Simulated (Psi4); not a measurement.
# HF/3-21G run of InI3 (indium triiodide)

Aim: the energy change on altering one bond length of InI3 (indium triiodide) at HF/3-21G, from 2 runs. 

The results are computed with Psi4 1.11.

### 1 The molecule

InI3 has 4 atoms, charge 0, and is taken as a singlet. As SMILES, `[I][In]([I])[I]`. Geometry: relaxed at PBE0-D4/def2-TZVP.

Bond lengths: I1–In2 2.637 Å, In2–I3 2.637 Å, In2–I4 2.637 Å. Angles: I1–In2–I3 120.0°, I1–In2–I4 120.0°, I3–In2–I4 120.0°.

### 2 Energy and forces at HF/3-21G

i3in.py

```python
import psi4

psi4.set_memory(2200000000)
psi4.set_num_threads(1)
psi4.set_output_file('psi4.out', False)

m = psi4.geometry("""
0 1
I
In 1 2.637471
I 2 2.637464 1 119.99778
I 2 2.637469 3 120.00534 1 -179.99979
units angstrom
symmetry c1
no_reorient
no_com
""")

psi4.set_options({
    'reference': 'rhf',
    'puream': True,
    'e_convergence': 1e-09,
    'd_convergence': 1e-08,
    'scf_type': 'pk',
})

energy_value = psi4.gradient('scf/3-21G', molecule=m)
print('gradient / Eh bohr^-1')
print(energy_value.np.round(6))
```

Run with:

```
$ python i3in.py
```

psi4.out:

```text
[...]
  Running in c1 symmetry.
[...]
  Nuclear repulsion = 2539.345231581675307
[...]
  Multiplicity = 1
[...]
  Nalpha       = 104
  Nbeta        = 104
[...]
    Number of basis functions: 124
[...]
   @RHF iter   1: -26376.58762409005431   -6.44420e+00   4.62750e-03 ADIIS/DIIS
[...]
   @RHF iter   9: -26376.82460693794201   -4.00178e-11   4.23904e-09 DIIS
[...]
    Orbital Energies [Eh]
    ---------------------
    Doubly Occupied:
       1A   -1170.012127     2A   -1170.012123     3A   -1170.012087
       4A   -991.795393     5A   -180.054639     6A   -180.054637
       7A   -180.054632     8A   -168.296831     9A   -168.296828
      10A   -168.296764    11A   -168.296263    12A   -168.296182
      13A   -168.296179    14A   -168.296164    15A   -168.296160
      16A   -168.296156    17A   -148.767302    18A   -138.198246
      19A   -138.197552    20A   -138.197552    21A    -37.827080
      22A    -37.827077    23A    -37.827069    24A    -32.717880
      25A    -32.717877    26A    -32.717868    27A    -32.715361
      28A    -32.715348    29A    -32.715344    30A    -32.715083
      31A    -32.715082    32A    -32.715077    33A    -29.654137
      34A    -25.194924    35A    -25.192375    36A    -25.192375
[...]
  @RHF Final Energy: -26376.82460693794201
   => Energetics <=
    Nuclear Repulsion Energy =           2539.3452315816753071
    One-Electron Energy =              -41395.3733972786358208
    Two-Electron Energy =               12479.2035587590198702
    Total Energy =                     -26376.8246069379383698
[...]
 Multipole Moments:
 ------------------------------------------------------------------------------------
     Multipole            Electronic (a.u.)      Nuclear  (a.u.)        Total (a.u.)
 ------------------------------------------------------------------------------------
 L = 1.  Multiply by 2.5417464519 to convert [e a0] to [Debye]
 Dipole X            :         -0.0000008           -0.0000041           -0.0000049
 Dipole Y            :         -0.0000123           -0.0000123           -0.0000245
 Dipole Z            :          0.0000739            0.0001064            0.0001803
 Magnitude           :                                                    0.0001820
[...]
  -Total Gradient:
     Atom            X                  Y                   Z
    ------   -----------------  -----------------  -----------------
       1        0.000000032241     0.000000236246     0.022882148999
       2       -0.000000024078    -0.000001087189     0.000001176400
       3        0.000000032232     0.019815411700    -0.011441979271
       4       -0.000000040394    -0.019814566864    -0.011441343795
[...]
```

Standard output:

```text
gradient / Eh bohr^-1
[[ 0.0000e+00  0.0000e+00  2.2882e-02]
 [-0.0000e+00 -1.0000e-06  1.0000e-06]
 [ 0.0000e+00  1.9815e-02 -1.1442e-02]
 [-0.0000e+00 -1.9815e-02 -1.1441e-02]]
```

Wall time 53 s (1 thread of AMD EPYC 7R43 (Zen 3), shared host); peak memory 0.62 GiB.

### 3 The distorted shape: the energy at HF/3-21G

input.inp

```
memory 2.2 GB

molecule {
  I     -0.433910     0.717376     2.730016
  In    -0.186830     0.321896     0.134096
  I      1.245560    -2.145960    -0.894320
  I     -1.185340     2.072416    -1.567344
  symmetry c1
}

set globals {
  basis         3-21G
  reference     rhf
  puream        true
  e_convergence 1e-09
  d_convergence 1e-08
  scf_type      pk
}

e, wfn = energy("hf", return_wfn=True)
oeprop(wfn, "MAYER_INDICES", "QUADRUPOLE", "WIBERG_LOWDIN_INDICES")
print_variables()
```

Run with:

```
$ psi4 -n 1 input.inp input.out
```

input.out:

```text
[...]
  Running in c1 symmetry.
[...]
  Nuclear repulsion = 2425.483597368437131
[...]
  Multiplicity = 1
[...]
  Nalpha       = 104
  Nbeta        = 104
[...]
    Number of basis functions: 124
[...]
   @RHF iter   1: -26376.57080791266708   -6.79053e+00   4.65512e-03 DIIS/ADIIS
[...]
   @RHF iter  10: -26376.81575023934420   -3.63798e-11   5.64036e-09 DIIS
[...]
    Orbital Energies [Eh]
    ---------------------
    Doubly Occupied:
       1A   -1170.022688     2A   -1170.022683     3A   -1169.996725
       4A   -991.812098     5A   -180.065181     6A   -180.065176
       7A   -180.038432     8A   -168.307390     9A   -168.307346
      10A   -168.306752    11A   -168.306708    12A   -168.306698
      13A   -168.306687    14A   -168.280771    15A   -168.280063
      16A   -168.280060    17A   -148.783127    18A   -138.214150
      19A   -138.213600    20A   -138.213465    21A    -37.837548
      22A    -37.837543    23A    -37.809535    24A    -32.728433
      25A    -32.728425    26A    -32.725754    27A    -32.725744
      28A    -32.725489    29A    -32.725484    30A    -32.700513
      31A    -32.697667    32A    -32.697538    33A    -29.668567
      34A    -25.209250    35A    -25.207048    36A    -25.206731
[...]
  @RHF Final Energy: -26376.81575023934420
   => Energetics <=
    Nuclear Repulsion Energy =           2425.4835973684371311
    One-Electron Energy =              -41167.0440093045617687
    Two-Electron Energy =               12364.7446616967790760
    Total Energy =                     -26376.8157502393441973
[...]
 Multipole Moments:
 ------------------------------------------------------------------------------------
     Multipole            Electronic (a.u.)      Nuclear  (a.u.)        Total (a.u.)
 ------------------------------------------------------------------------------------
 L = 1.  Multiply by 2.5417464519 to convert [e a0] to [Debye]
 Dipole X            :         -0.2428446           -0.0914619           -0.3343065
 Dipole Y            :          0.4183969            0.1575886            0.5759855
 Dipole Z            :          0.1743155            0.0655784            0.2398939
 Magnitude           :                                                    0.7078624
 L = 2.  Multiply by 1.3450342976 to convert [e a0^2] to [Debye ang]
 Quadrupole XX       :       -672.0429493          586.9002186          -85.1427307
 Quadrupole XY       :       1020.7228649        -1015.4598185            5.2630464
[...]
```

It took 14 s on 1 thread of AMD EPYC 7R43 (Zen 3), shared host; peak memory 0.63 GiB.

### 4 What came out

Level: HF/3-21G.

| quantity | value |
| --- | --- |
| first shape: total energy | -26376.82461 Eh |
| first shape: dipole moment | 0.00 D |
| first shape: HOMO energy | -10.33 eV |
| first shape: LUMO energy | 0.17 eV |
| first shape: HOMO–LUMO gap | 10.50 eV |
| first shape: largest force on an atom | 1.177 eV/Å |
| distorted shape: total energy | -26376.81575 Eh |
| distorted shape: dipole moment | 1.80 D |
| distorted shape: HOMO energy | -9.96 eV |
| distorted shape: LUMO energy | -0.72 eV |
| distorted shape: HOMO–LUMO gap | 9.24 eV |
| energy change with the In2–I3 bond stretched from 2.637 to 3.033 Å | 0.241 eV |

In words: With the In2–I3 bond stretched from 2.637 to 3.033 Å the energy rises by 0.24 eV (23.3 kJ/mol). The first shape isn't relaxed at this level, so the change isn't measured from a minimum. The largest force (first shape) is 1.18 eV/Å: the shape isn't a stationary point for this species at this level. Relativity is left out (first shape) although the molecule holds a heavy atom. Relativity is left out (distorted shape) although the molecule holds a heavy atom.
